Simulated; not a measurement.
**K2Fe2Ru: a trial structure relaxed**

Where does K2Fe2Ru go from the start given, ThCr2Si2 type (I4/mmm, No. 139)?

Method: DFT PBE, scalar-relativistic, plane waves, PAW.

## 1. The starting structure

Symmetry: I4/mmm, No. 139, tetragonal system. Conventional cell: a = 4.321 Å, b = 4.321 Å, c = 11.338 Å, α = 90.00°, β = 90.00°, γ = 90.00°. K (site symmetry -4m2) is surrounded by 4 Fe at 2.58 Å. Around Fe (site symmetry 4mm) lie 4 K at 2.58 Å and 1 Fe at 2.86 Å. Ru (site symmetry 4/mmm) has 8 Fe at 3.37 Å and 8 K at 3.56 Å as nearest neighbours.

Structure file:

```xyz
5
Lattice="-2.1606 2.1606 5.6688 2.1606 -2.1606 5.6688 2.1606 2.1606 -5.6688" Properties=species:S:1:pos:R:3 pbc="T T T"
K     2.1606    0.0000    2.8344
K     0.0000    2.1606    2.8344
Fe    0.0000    0.0000    7.0973
Fe    0.0000    0.0000    4.2402
Ru    0.0000    0.0000    0.0000
```

## 2. A first look at the start

The input, input.yaml:

```yaml
crystal:
  lattice:
    - [-2.160550932, 2.160550932, 5.6687722474]
    - [2.160550932, -2.160550932, 5.6687722474]
    - [2.160550932, 2.160550932, -5.6687722474]
  atoms:
    - { symbol: K, position: [0.25, 0.75, 0.5] }
    - { symbol: K, position: [0.75, 0.25, 0.5] }
    - { symbol: Fe, position: [0.626, 0.626, 0.0], spin: 4.0 }
    - { symbol: Fe, position: [0.374, 0.374, 0.0], spin: 4.0 }
    - { symbol: Ru, position: [0.0, 0.0, 0.0] }
basis:
  ecutwfc: 420
kpoints:
  mp_grid: { grid: [6, 6, 6] }
hamiltonian:
  xc: pbe
scf:
  occupations: { method: gaussian, width: 0.1 }
  lower_state_search: "off"
output:
  forces: true
  stress: true
  eigenvalues: true
  populations: true
magnetization:
  spin_polarized: true
```

Started as:

```bash
$ dft run input.yaml --threads 1 --pin off --max-ram 2560MiB --backend cpu --events-out ev --progress --plain --runs-dir out
```

The log of the run (excerpt; [...] marks lines left out):

```text
[...]
SCF converged after 22 iterations
Magnetization: 7.3467 μB (36.6734 up, 29.3266 down)
Absolute magnetization: 8.0507 μB (∫|ρ↑−ρ↓|, with the PAW one-centre terms)
Spin contamination: 0.2379 ħ² per cell (⟨S²⟩ above its minimum at these occupations)
Per-site moments (μB) at R_I (Å): [(0.012786343927170958, 1.0632910703087028), (0.012786343927170976, 1.0632910703087028), (2.702292671588104, 1.0632910703087028), (2.7022926715881037, 1.0632910703087028), (2.0010001504560333, 1.3913338431718825)]
Free energy (F): -17902.708717 eV
[...]
E sigma→0 (E₀):  -17902.695162 eV
Entropy (-TS):   -0.027109 eV (-5.422 meV/atom)
Fermi energy:    10.243483 eV
[...]
  atom   2  K     -0.00000000    -0.00000000     0.00000000
  atom   3  Fe     0.00000000     0.00000000    -4.48915687
  atom   4  Fe    -0.00000000     0.00000000     4.48915687
  atom   5  Ru    -0.00000000    -0.00000000     0.00000000
[...]
--- Stress (GPa, compression-positive) ---
        5.579832      -0.000000      -0.000000
       -0.000000       5.579832       0.000000
       -0.000000      -0.000000      -1.385270
  P = ⅓ Tr σ = 3.2581 GPa (32.581 kbar)
--- Band table (eV; the first three rows and the last of 60) ---
[...]
--- Löwdin populations: 5 sites ---
  site symbol       q [e]    m [muB]
     0      K      8.5252    -0.0244
     1      K      8.5252    -0.0244
     2     Fe     15.8396     2.8004
     3     Fe     15.8396     2.8004
     4     Ru     16.3808     2.0462
  spilling = 0.013480 (of n_electrons = 66.000000)
```

Wall time 40 s (1 thread of Arm Neoverse V1, shared host); peak memory 0.5 GiB.

Site by site:

```
atom  moment in the atom's sphere (μB)  Löwdin electrons
  K1                              0.01              8.53
  K2                              0.01              8.53
 Fe3                              2.70             15.84
 Fe4                              2.70             15.84
 Ru5                              2.00             16.38
```

The Löwdin counts miss 0.89 of the 66 electrons, which the atomic orbitals do not span, so they are no charges.

Read-out: pressure 3.3 GPa, largest force 4.49 eV/Å, gap on this mesh none (metal). With stress or forces this large, a rough relaxation on a coarse mesh goes ahead of the careful one.

[end of part 1 of 3]
